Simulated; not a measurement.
**Cs2Si: a trial structure relaxed**

Where does Cs2Si go from the start given, TbCd2 type (P6/mmm, No. 191)?

Computed with an electronic-structure code (DFT PBE, scalar-relativistic, plane waves, PAW, unless a step's input says otherwise).

**1. Starting point**

The structure is hexagonal, space group P6/mmm (No. 191). The conventional cell has a = 5.438 Å, b = 5.438 Å, c = 3.825 Å, α = 90.00°, β = 90.00°, γ = 120.00°. Cs (site symmetry -6m2) has 5 Cs at 3.14 to 3.82 Å and 6 Si at 3.68 Å as nearest neighbours. Si (site symmetry 6/mmm) has 12 Cs at 3.68 Å as nearest neighbours.

Coordinates:

```xyz
3
Lattice="5.4378 0.0000 0.0000 -2.7189 4.7092 0.0000 0.0000 0.0000 3.8247" Properties=species:S:1:pos:R:3 pbc="T T T"
Cs    0.0000    3.1395    1.9124
Cs    2.7189    1.5697    1.9124
Si    0.0000    0.0000    0.0000
```

This is candidate A: TbCd2 type (P6/mmm, No. 191).

**2. Quick check of gap, pressure and forces (candidate A)**

input.yaml

```yaml
crystal:
  lattice:
    - [5.4377501275, 0.0, 0.0]
    - [-2.7188750638, 4.7092297499, 0.0]
    - [0.0, 0.0, 3.8247187701]
  atoms:
    - { symbol: Cs, position: [0.3333333333, 0.6666666667, 0.5] }
    - { symbol: Cs, position: [0.6666666667, 0.3333333333, 0.5] }
    - { symbol: Si, position: [0.0, 0.0, 0.0] }
basis:
  ecutwfc: 420
kpoints:
  mp_grid: { grid: [6, 6, 6] }
hamiltonian:
  xc: pbe
scf:
  occupations: { method: gaussian, width: 0.1 }
  lower_state_search: "off"
output:
  forces: true
  stress: true
  eigenvalues: true
```

Started as:

```console
dft run input.yaml --threads 1 --pin off --max-ram 2560MiB --backend cpu --events-out ev --progress --plain --runs-dir out
```

Standard output, shortened:

```text
Warning: RAYON_NUM_THREADS=1 ignored (pool sized by the plan → 1); use --threads N
[...]
Pseudopotentials: kind: paw
Pseudopotential: Cs, paw, valence charge 9, recommended cutoff 420 eV (normal), Cs.paw
Pseudopotential: Si, paw, valence charge 4, recommended cutoff 420 eV (normal), Si.paw
Functional definition: PBE
[...]
Crystal: 3 atoms, lattice volume = 97.942 Å³
Basis set: ecut = 420 eV, 1891 PW (Γ), exchange–correlation on 80×80×54 points (8 copies of the dense FFT grid, shifted against one another)
Bands: 15, of which v1, the nominal top of the filled ones, is band 11 counted from 1 (10 counted from 0)
Symmetry: 24 space group operations
Space group: P6/mmm (ITA 191), of the structure as read, at distance tolerance 4.6e-5 Å
k-points: 28 of 216
[...]
SCF iter   1: F=—  HF=-11974.780311 eV  |F-HF|=—  |Δ(HF+E_count)|=         —  Δρ=6.58e-3  dr2=1.50e-1  ethr=1.77e-3  ⟨swp⟩=8.2  Hψ=2754  notcnv=0
[...]
SCF iter   6: F=-11974.727204 eV  HF=-11974.727204 eV  |F-HF|=3.21e-8  |Δ(HF+E_count)|=   6.35e-7  Δρ=8.66e-6  dr2=7.93e-8  ethr=4.55e-10  ⟨swp⟩=4.5  Hψ=2369  notcnv=0
[...]
SCF converged after 6 iterations
Free energy (F): -11974.727204 eV
[...]
E sigma→0 (E₀):  -11974.714706 eV
Entropy (-TS):   -0.024996 eV (-8.332 meV/atom)
Fermi energy:    8.040283 eV
[...]
--- Forces (eV/Å), atoms counted from 1 ---
  atom   1  Cs    -0.00000000     0.00000000     0.00000000
  atom   2  Cs    -0.00000000     0.00000000     0.00000000
  atom   3  Si     0.00000000     0.00000000     0.00000000
[...]
--- Stress (GPa, compression-positive) ---
       12.242625       0.000000       0.000000
        0.000000      12.242625       0.000000
        0.000000       0.000000       0.606118
  P = ⅓ Tr σ = 8.3638 GPa (83.638 kbar)
--- Band table (eV; the first three rows and the last of 28) ---
  k-point 0: bands = ["-15.1061", "-13.7982", "-2.8770", "-2.8770", "-1.0916", "-0.2655", "-0.2655", "-0.0005", "1.4135", "8.2721", "8.2721", "9.0819", "10.6336", "12.3692", "12.9307"]
[...]
```

Run time: 3.7 s. Hardware: 1 thread of Arm Neoverse V1, shared host; peak memory 0.35 GiB.

From the probe: pressure 8.4 GPa, largest force 0.00 eV/Å, gap on this mesh none (metal). Stress or forces are large, so a loose relaxation on a coarse mesh comes first.

**3. Coarse relaxation (candidate A)**

input.yaml, as its differences from that of step 2:

```diff
@@ -12,3 +12,3 @@
 kpoints:
-  mp_grid: { grid: [6, 6, 6] }
+  mp_grid: { grid: [6, 6, 4] }
 hamiltonian:
@@ -22 +22,6 @@
   eigenvalues: true
+relax:
+  adjacent_minimum: "off"
+  f_tol: 0.04
+  max_steps: 70
+  cell: { stress_tol: 0.4 }
```

Started as:

```console
dft run input.yaml --threads 1 --pin off --max-ram 2560MiB --backend cpu --events-out ev --progress --plain --runs-dir out
```

Standard output:

```text
Warning: RAYON_NUM_THREADS=1 ignored (pool sized by the plan → 1); use --threads N
Engine: dft, aarch64-unknown-linux-gnu
Pseudopotentials: kind: paw
Pseudopotential: Cs, paw, valence charge 9, recommended cutoff 420 eV (normal), Cs.paw
Pseudopotential: Si, paw, valence charge 4, recommended cutoff 420 eV (normal), Si.paw
Functional definition: PBE
  parameter kappa = 0.804
  parameter beta = 0.06672455060314922
  exchange = pbe_x(kappa = kappa, mu = beta*pi^2/3)
  correlation = pbe_c(beta = beta)
Crystal: 3 atoms, lattice volume = 97.942 Å³
Basis set: ecut = 420 eV, 1891 PW (Γ), exchange–correlation on 80×80×54 points (8 copies of the dense FFT grid, shifted against one another)
Bands: 15, of which v1, the nominal top of the filled ones, is band 11 counted from 1 (10 counted from 0)
Symmetry: 24 space group operations
Space group: P6/mmm (ITA 191), of the structure as read, at distance tolerance 4.6e-5 Å
k-points: 21 of 144
Non-local potential: Cs, projectors of the file, l = 0: 3, l = 1: 2, l = 2: 2, l = 3: 2
Non-local potential: Si, projectors of the file, l = 0: 2, l = 1: 2, l = 2: 2
PAW form: soft (Blöchl's): semilocal exchange-correlation on the pseudo side does not see the compensation charge
PAW one-centre angular grid: Cs, 194 points (default); XC on 64 Gauss nodes
PAW one-centre angular grid: Si, 110 points (default); XC on 64 Gauss nodes
Initial density: superposition of atomic densities (neutral atoms: chi_scale 0, normalization atom), corrected by the library's trained network
Initial wavefunctions: pseudopotential atomic-orbital guess
Functional: x = pbe(κ = 0.804, μ = 0.2195149727645171), c = pbe(β = 0.06672455060314922)
SCF iter   1: F=—  HF=-11974.667725 eV  |F-HF|=—  |Δ(HF+E_count)|=         —  Δρ=6.78e-3  dr2=1.69e-1  ethr=1.77e-3  ⟨swp⟩=8.1  Hψ=2076  notcnv=0
preconditioner: auto → Kerker (q_TF=auto, 2.127 Å⁻¹)  [metal: Δε(μ)=0.014 eV  Ē_g=9.620 eV  σ=0.100 eV  W_gap=0.08  n_scr=20 (ndim 8)  ℏωp=15.9 eV  f_vac=0.000  D(μ)=6.28/eV (n_scr^D=58)]
SCF iter   2: F=—  HF=-11974.631639 eV  |F-HF|=—  |Δ(HF+E_count)|=   3.61e-2  Δρ=4.07e-3  dr2=6.35e-2  ethr=7.68e-4  ⟨swp⟩=1.0  Hψ=483  notcnv=0
SCF iter   3: F=—  HF=-11974.612076 eV  |F-HF|=—  |Δ(HF+E_count)|=   1.96e-2  Δρ=1.13e-3  dr2=1.40e-3  ethr=2.88e-4  ⟨swp⟩=3.1  Hψ=624  notcnv=0
SCF iter   4: F=—  HF=-11974.612224 eV  |F-HF|=—  |Δ(HF+E_count)|=   1.48e-4  Δρ=1.94e-4  dr2=6.27e-5  ethr=6.38e-6  ⟨swp⟩=2.6  Hψ=686  notcnv=0
SCF iter   5: F=—  HF=-11974.612231 eV  |F-HF|=—  |Δ(HF+E_count)|=   7.01e-6  Δρ=4.45e-5  dr2=3.47e-6  ethr=2.85e-7  ⟨swp⟩=2.0  Hψ=510  notcnv=0
SCF iter   6: F=-11974.612232 eV  HF=-11974.612232 eV  |F-HF|=5.62e-8  |Δ(HF+E_count)|=   7.86e-7  Δρ=8.48e-6  dr2=9.80e-8  ethr=4.55e-10  ⟨swp⟩=4.4  Hψ=1796  notcnv=0
SCF 1 converged in 6 iterations: F = -11974.612232 eV  dr2 = 9.80e-8
relax step   1: F+E_penalty+E_count = -11974.61223180 eV  Δ(F+E_penalty+E_count) = +0.000e0 eV  max|allowed force component| = 1.156e-18 eV/Å  Δτ_max = 0.0000 Å  P = +8.085 GPa  Ω = 97.942 Å³  (6 SCF iters, dr2 threshold 1.00e-7 eV, accepted)
Crystal: 3 atoms, lattice volume = 108.212 Å³
Basis set: ecut = 420 eV, 2125 PW (Γ), exchange–correlation on 80×80×54 points (8 copies of the dense FFT grid, shifted against one another)
Initial density: handed on by an earlier stage of this run
Initial wavefunctions: those handed on with the density
iter 1 solved again at ethr=1.99e-4 eV; its pass at ethr=3.10e-3 eV (dr2=4.38e-2 eV) is discarded
SCF iter   1: F=—  HF=-11975.142415 eV  |F-HF|=—  |Δ(HF+E_count)|=         —  Δρ=4.83e-3  dr2=4.44e-2  ethr=1.99e-4  ⟨swp⟩=1.4  Hψ=2407  notcnv=0
preconditioner: auto → Kerker (q_TF=auto, 2.092 Å⁻¹)  [metal: Δε(μ)=0.039 eV  Ē_g=9.481 eV  σ=0.100 eV  W_gap=0.21  n_scr=20 (ndim 8)  ℏωp=15.1 eV  f_vac=0.000  D(μ)=7.69/eV (n_scr^D=82)]
SCF iter   2: F=—  HF=-11975.134998 eV  |F-HF|=—  |Δ(HF+E_count)|=   7.42e-3  Δρ=2.19e-3  dr2=9.95e-3  ethr=1.99e-4  ⟨swp⟩=1.0  Hψ=315  notcnv=0
SCF iter   3: F=—  HF=-11975.132947 eV  |F-HF|=—  |Δ(HF+E_count)|=   2.05e-3  Δρ=3.54e-4  dr2=1.48e-4  ethr=4.52e-5  ⟨swp⟩=1.6  Hψ=346  notcnv=0
SCF iter   4: F=—  HF=-11975.132984 eV  |F-HF|=—  |Δ(HF+E_count)|=   3.70e-5  Δρ=5.97e-5  dr2=8.04e-6  ethr=6.72e-7  ⟨swp⟩=2.4  Hψ=530  notcnv=0
SCF iter   5: F=—  HF=-11975.132984 eV  |F-HF|=—  |Δ(HF+E_count)|=   2.82e-7  Δρ=1.79e-5  dr2=4.87e-7  ethr=3.65e-8  ⟨swp⟩=2.3  Hψ=496  notcnv=0
SCF iter   6: F=-11975.132984 eV  HF=-11975.132984 eV  |F-HF|=8.72e-9  |Δ(HF+E_count)|=   2.67e-7  Δρ=3.73e-6  dr2=2.64e-8  ethr=1.36e-9  ⟨swp⟩=5.9  Hψ=1547  notcnv=0
SCF 2 converged in 6 iterations: F = -11975.132984 eV  dr2 = 2.64e-8
relax step   2: F+E_penalty+E_count = -11975.13298437 eV  Δ(F+E_penalty+E_count) = -5.208e-1 eV  max|allowed force component| = 4.626e-18 eV/Å  Δτ_max = 0.0000 Å  P = +4.327 GPa  Ω = 108.212 Å³  energy of the carried Pulay correction = -2.418e-4 eV  (6 SCF iters, dr2 threshold 3.00e-7 eV, accepted)
Crystal: 3 atoms, lattice volume = 118.106 Å³
Basis set: ecut = 420 eV, 2305 PW (Γ), exchange–correlation on 80×80×54 points (8 copies of the dense FFT grid, shifted against one another)
iter 1 solved again at ethr=1.41e-4 eV; its pass at ethr=3.10e-3 eV (dr2=3.10e-2 eV) is discarded
SCF iter   1: F=—  HF=-11975.444775 eV  |F-HF|=—  |Δ(HF+E_count)|=         —  Δρ=4.04e-3  dr2=3.16e-2  ethr=1.41e-4  ⟨swp⟩=1.5  Hψ=2320  notcnv=0
preconditioner: auto → Kerker (q_TF=auto, 2.062 Å⁻¹)  [metal: Δε(μ)=0.040 eV  Ē_g=9.428 eV  σ=0.100 eV  W_gap=0.22  n_scr=20 (ndim 8)  ℏωp=14.5 eV  f_vac=0.000  D(μ)=4.48/eV (n_scr^D=32)]
SCF iter   2: F=—  HF=-11975.439598 eV  |F-HF|=—  |Δ(HF+E_count)|=   5.18e-3  Δρ=2.25e-3  dr2=1.06e-2  ethr=1.41e-4  ⟨swp⟩=1.0  Hψ=315  notcnv=0
SCF iter   3: F=—  HF=-11975.437355 eV  |F-HF|=—  |Δ(HF+E_count)|=   2.24e-3  Δρ=3.80e-4  dr2=1.39e-4  ethr=4.83e-5  ⟨swp⟩=2.0  Hψ=366  notcnv=0
SCF iter   4: F=—  HF=-11975.437422 eV  |F-HF|=—  |Δ(HF+E_count)|=   6.73e-5  Δρ=1.51e-4  dr2=5.55e-5  ethr=6.30e-7  ⟨swp⟩=2.7  Hψ=536  notcnv=0
SCF iter   5: F=—  HF=-11975.437414 eV  |F-HF|=—  |Δ(HF+E_count)|=   7.71e-6  Δρ=3.36e-5  dr2=2.81e-6  ethr=2.52e-7  ⟨swp⟩=1.0  Hψ=319  notcnv=0
SCF iter   6: F=-11975.437414 eV  HF=-11975.437414 eV  |F-HF|=9.54e-9  |Δ(HF+E_count)|=   1.07e-7  Δρ=4.36e-6  dr2=5.40e-8  ethr=1.36e-9  ⟨swp⟩=6.8  Hψ=1626  notcnv=0
SCF 3 converged in 6 iterations: F = -11975.437414 eV  dr2 = 5.40e-8
relax step   3: F+E_penalty+E_count = -11975.43741426 eV  Δ(F+E_penalty+E_count) = -3.044e-1 eV  max|allowed force component| = 2.313e-17 eV/Å  Δτ_max = 0.0000 Å  P = +1.976 GPa  Ω = 118.106 Å³  energy of the carried Pulay correction = -4.548e-4 eV  (6 SCF iters, dr2 threshold 3.00e-7 eV, accepted)
Crystal: 3 atoms, lattice volume = 125.215 Å³
Basis set: ecut = 420 eV, 2449 PW (Γ), exchange–correlation on 80×80×54 points (8 copies of the dense FFT grid, shifted against one another)
iter 1 solved again at ethr=1.86e-5 eV; its pass at ethr=3.10e-3 eV (dr2=4.08e-3 eV) is discarded
SCF iter   1: F=—  HF=-11975.603952 eV  |F-HF|=—  |Δ(HF+E_count)|=         —  Δρ=1.72e-3  dr2=4.48e-3  ethr=1.86e-5  ⟨swp⟩=2.1  Hψ=2704  notcnv=0
preconditioner: auto → Kerker (q_TF=auto, 2.042 Å⁻¹)  [metal: Δε(μ)=0.027 eV  Ē_g=9.426 eV  σ=0.100 eV  W_gap=0.15  n_scr=14 (ndim 8)  ℏωp=14.1 eV  f_vac=0.000  D(μ)=2.34/eV (n_scr^D=8)]
SCF iter   2: F=—  HF=-11975.603827 eV  |F-HF|=—  |Δ(HF+E_count)|=   1.25e-4  Δρ=1.08e-3  dr2=1.84e-3  ethr=1.86e-5  ⟨swp⟩=1.0  Hψ=315  notcnv=0
SCF iter   3: F=—  HF=-11975.603929 eV  |F-HF|=—  |Δ(HF+E_count)|=   1.01e-4  Δρ=1.49e-4  dr2=2.62e-5  ethr=8.35e-6  ⟨swp⟩=3.0  Hψ=551  notcnv=0
SCF iter   4: F=—  HF=-11975.603938 eV  |F-HF|=—  |Δ(HF+E_count)|=   9.27e-6  Δρ=2.51e-5  dr2=1.09e-6  ethr=1.19e-7  ⟨swp⟩=2.3  Hψ=499  notcnv=0
SCF iter   5: F=-11975.603939 eV  HF=-11975.603939 eV  |F-HF|=3.38e-8  |Δ(HF+E_count)|=   1.39e-6  Δρ=6.89e-6  dr2=1.53e-7  ethr=1.36e-9  ⟨swp⟩=7.1  Hψ=1711  notcnv=0
SCF 4 converged in 5 iterations: F = -11975.603939 eV  dr2 = 1.53e-7
relax step   4: F+E_penalty+E_count = -11975.60393944 eV  Δ(F+E_penalty+E_count) = -1.665e-1 eV  max|allowed force component| = 1.773e-17 eV/Å  Δτ_max = 0.0000 Å  P = +0.436 GPa  Ω = 125.215 Å³  energy of the carried Pulay correction = -6.015e-4 eV  (5 SCF iters, dr2 threshold 3.00e-7 eV, accepted)
Crystal: 3 atoms, lattice volume = 127.293 Å³
Basis set: ecut = 420 eV, 2471 PW (Γ), exchange–correlation on 80×80×54 points (8 copies of the dense FFT grid, shifted against one another)
iter 1 solved again at ethr=1.17e-5 eV; its pass at ethr=3.10e-3 eV (dr2=2.57e-3 eV) is discarded
SCF iter   1: F=—  HF=-11975.637109 eV  |F-HF|=—  |Δ(HF+E_count)|=         —  Δρ=1.27e-3  dr2=3.03e-3  ethr=1.17e-5  ⟨swp⟩=2.3  Hψ=2754  notcnv=0
preconditioner: auto → Kerker (q_TF=auto, 2.036 Å⁻¹)  [metal: Δε(μ)=0.051 eV  Ē_g=9.455 eV  σ=0.100 eV  W_gap=0.28  n_scr=14 (ndim 8)  ℏωp=14.0 eV  f_vac=0.000  D(μ)=1.67/eV (n_scr^D=6)]
SCF iter   2: F=—  HF=-11975.636937 eV  |F-HF|=—  |Δ(HF+E_count)|=   1.72e-4  Δρ=8.15e-4  dr2=1.40e-3  ethr=1.17e-5  ⟨swp⟩=1.0  Hψ=315  notcnv=0
SCF iter   3: F=—  HF=-11975.636924 eV  |F-HF|=—  |Δ(HF+E_count)|=   1.23e-5  Δρ=1.56e-4  dr2=5.57e-5  ethr=6.35e-6  ⟨swp⟩=3.0  Hψ=569  notcnv=0
SCF iter   4: F=—  HF=-11975.636896 eV  |F-HF|=—  |Δ(HF+E_count)|=   2.88e-5  Δρ=2.98e-5  dr2=3.64e-6  ethr=2.53e-7  ⟨swp⟩=2.2  Hψ=461  notcnv=0
SCF iter   5: F=—  HF=-11975.636896 eV  |F-HF|=—  |Δ(HF+E_count)|=   1.60e-7  Δρ=1.13e-5  dr2=4.38e-7  ethr=1.65e-8  ⟨swp⟩=2.4  Hψ=443  notcnv=0
SCF iter   6: F=-11975.636896 eV  HF=-11975.636896 eV  |F-HF|=1.01e-8  |Δ(HF+E_count)|=   2.92e-8  Δρ=2.60e-6  dr2=1.17e-8  ethr=1.36e-9  ⟨swp⟩=6.5  Hψ=1597  notcnv=0
SCF 5 converged in 6 iterations: F = -11975.636896 eV  dr2 = 1.17e-8
relax step   5: F+E_penalty+E_count = -11975.63689557 eV  Δ(F+E_penalty+E_count) = -3.296e-2 eV  max|allowed force component| = 3.238e-17 eV/Å  Δτ_max = 0.0000 Å  P = -0.140 GPa  Ω = 127.293 Å³  energy of the carried Pulay correction = -6.481e-4 eV  (6 SCF iters, dr2 threshold 3.00e-7 eV, accepted)
Basis set: ecut = 420 eV, 2471 PW (Γ), exchange–correlation on 90×90×48 points (8 copies of the dense FFT grid, shifted against one another)
Initial wavefunctions: pseudopotential atomic-orbital guess (no wavefunctions were taken with the density)
iter 1 solved again at ethr=1.19e-6 eV; its pass at ethr=3.10e-3 eV (dr2=2.62e-4 eV) is discarded
SCF iter   1: F=—  HF=-11975.647555 eV  |F-HF|=—  |Δ(HF+E_count)|=         —  Δρ=3.16e-4  dr2=1.95e-5  ethr=1.19e-6  ⟨swp⟩=3.3  Hψ=2800  notcnv=0
preconditioner: auto → Kerker (q_TF=auto, 2.036 Å⁻¹)  [metal: Δε(μ)=0.052 eV  Ē_g=9.456 eV  σ=0.100 eV  W_gap=0.28  n_scr=14 (ndim 8)  ℏωp=14.0 eV  f_vac=0.000  D(μ)=1.65/eV (n_scr^D=6)]
SCF iter   2: F=—  HF=-11975.647638 eV  |F-HF|=—  |Δ(HF+E_count)|=   8.27e-5  Δρ=1.71e-4  dr2=5.71e-6  ethr=8.84e-8  ⟨swp⟩=2.4  Hψ=522  notcnv=0
SCF iter   3: F=—  HF=-11975.647684 eV  |F-HF|=—  |Δ(HF+E_count)|=   4.67e-5  Δρ=4.96e-6  dr2=3.13e-8  ethr=2.60e-8  ⟨swp⟩=2.0  Hψ=550  notcnv=0
SCF iter   4: F=—  HF=-11975.647685 eV  |F-HF|=—  |Δ(HF+E_count)|=   8.10e-7  Δρ=1.34e-6  dr2=6.18e-9  ethr=8.73e-12  ⟨swp⟩=6.7  Hψ=1533  notcnv=0
SCF iter   5: F=-11975.647685 eV  HF=-11975.647685 eV  |F-HF|=8.91e-11  |Δ(HF+E_count)|=   1.00e-9  Δρ=4.22e-7  dr2=4.47e-10  ethr=8.73e-12  ⟨swp⟩=4.0  Hψ=1095  notcnv=0
SCF 6 converged in 5 iterations: F = -11975.647685 eV  dr2 = 4.47e-10
relax step   6: F+E_penalty+E_count = -11975.64768513 eV  Δ(F+E_penalty+E_count) = -1.079e-2 eV  max|allowed force component| = 4.240e-17 eV/Å  Δτ_max = 0.0000 Å  P = -0.044 GPa  Ω = 127.293 Å³  stress off target by 5.50e-2 GPa  SCF on the basis re-selected at this cell (its energy is not comparable with the rows above)  (5 SCF iters)
basis re-selected at this cell: Δ(F+E_penalty+E_count) = -1.079e-2 eV, ΔP = +0.097 GPa vs the last step (what re-selecting the basis moved, of the pressure what is left beyond the Pulay correction that the steps carried, after the strain that the cell walked since its last selection, with what the two solves' SCF thresholds leave and, on support functions, any second-order correction that the steps lacked; it is no measure of the basis error at this ecutwfc). The dense FFT grid was sized anew with the basis: this SCF ran on 45×45×24 points, the steps before it on 40×40×27, so part of this shift can come from that change (see relax.cell in the input reference). This SCF's stress stands 5.50e-2 GPa from its target on what of the cell is left free (relax.cell.stress_tol is 4.00e-1 GPa) and its largest allowed force component is 4.24e-17 eV/Å (relax.f_tol is 4.00e-2 eV/Å): within both
SCF converged after 5 iterations
Free energy (F): -11975.647685 eV
Harris-Foulkes:  -11975.647685 eV  (|F-HF|=8.91e-11)
Internal energy: -11975.639448 eV  (E = F + TS)
E sigma→0 (E₀):  -11975.643566 eV
Entropy (-TS):   -0.008238 eV (-2.746 meV/atom)
Fermi energy:    5.854095 eV
--- Per-component energies (eV) ---
  E_band       = -95.193611
  E_kinetic    = 321.863825
  E_local      = -506.599665  (includes V_loc(G=0)·N_el)
  E_nonlocal   = 85.646234
  E_hartree    = 172.304202
  E_xc         = -402.204999
  E_vxc        = -297.589803  (∫ρ·V_xc dr)
  E_paw        = -10645.386128  (= ΣΔE_a)
  E_vpaw       = -43.122767  (= ΣTr[D̂ρ^β])
  E_aug_tail   = 0.000005  (compensation charges beyond the density's cutoff)
  E_ewald      = -1001.262922
  E_smearing   = -0.008238  (= −TS)
  E_closure    = 0.000000  (closes the sum)
  Σ components = -11975.647685   (vs F -11975.647685, Δ=0.00e0)
--- Forces (eV/Å), atoms counted from 1 ---
  atom   1  Cs     0.00000000     0.00000000     0.00000000
  atom   2  Cs    -0.00000000    -0.00000000     0.00000000
  atom   3  Si     0.00000000     0.00000000     0.00000000
  max |Σ_I F_I| component: 9.25e-18 eV/Å
--- Stress (GPa, compression-positive) ---
       -0.055010      -0.000000       0.000000
        0.000000      -0.055010       0.000000
        0.000000       0.000000      -0.020731
  P = ⅓ Tr σ = -0.0436 GPa (-0.436 kbar)
--- Band table (eV; the first three rows and the last of 21) ---
  k-point 0: bands = ["-17.4071", "-17.0956", "-4.6753", "-4.6753", "-3.5709", "-3.5709", "-3.1263", "-2.8540", "-0.7532", "5.3411", "5.3411", "6.8892", "8.3615", "8.6508", "9.3116"]
  k-point 1: bands = ["-17.2665", "-16.9620", "-4.4968", "-4.4968", "-4.3667", "-3.9617", "-3.4194", "-3.4194", "-0.1734", "5.6993", "5.6993", "6.2577", "8.0720", "8.0720", "8.5951"]
  k-point 2: bands = ["-17.1167", "-16.8202", "-5.3395", "-4.8695", "-4.3034", "-4.3034", "-3.2579", "-3.2579", "0.6652", "4.2903", "6.1413", "6.1413", "6.7837", "6.7837", "9.2613"]
  k-point 20: bands = ["-16.9718", "-16.9718", "-5.1051", "-5.1051", "-4.4634", "-3.7918", "-3.7918", "-3.0544", "0.4963", "4.5353", "5.8897", "5.8897", "7.0205", "9.5435", "9.5435"]
--- Relaxed structure (5 steps of the walk, 5 accepted, 1 SCFs on fresh bases) ---
  F+E_penalty+E_count = -11975.64768513 eV   max|allowed force component| = 4.240e-17 eV/Å   (the final SCF, on the basis selected at the relaxed cell)
  cell:  # Å, volume = 127.2928 Å³
    - [6.407737024809654, 3.401687920951962e-11, 0.0]
    - [-3.2038685124342865, 5.54926304423827, 0.0]
    - [0.0, 0.0, 3.579840850624005]
  atoms:
    - { symbol: Cs, position: [0.3333333333333333, 0.6666666666666665, 0.49999999999999994] }
    - { symbol: Cs, position: [0.6666666666666666, 0.3333333333333333, 0.49999999999999994] }
    - { symbol: Si, position: [-4.555029637360698e-36, -3.862486930944131e-35, 0.0] }
```

It took 18 s on 1 thread of Arm Neoverse V1, shared host; peak memory 0.37 GiB.

Step by step:

```
step  energy from step 1 (eV/cell)  largest force component (eV/Å)  pressure (GPa)  volume (Å³)
   1                        0.0000                          0.0000            8.09        97.94
   2                       -0.5208                          0.0000            4.33       108.21
   3                       -0.8252                          0.0000            1.98       118.11
   4                       -0.9917                          0.0000            0.44       125.21
   5                       -1.0247                          0.0000           -0.14       127.29
   6                       -1.0355                          0.0000           -0.04       127.29
```

Step 1 is the start. Step 6 repeats the geometry before it on a plane-wave basis chosen anew for that cell, so its energy need not be comparable with the rows above.

|  | before | after | change |
| --- | --- | --- | --- |
| a (Å) | 5.438 | 6.408 | +17.8 % |
| b (Å) | 5.438 | 6.408 | +17.8 % |
| c (Å) | 3.825 | 3.580 | -6.4 % |
| volume (Å³/atom) | 32.65 | 42.43 | +30.0 % |
| shortest distance (Å) | 3.139 | 3.580 | +14.0 % |
| space group (0.01 Å) | P6/mmm | P6/mmm | same |

Forces and stress were held to the start's 24 operations: a distortion of lower symmetry was not tested.

[end of part 1 of 2]
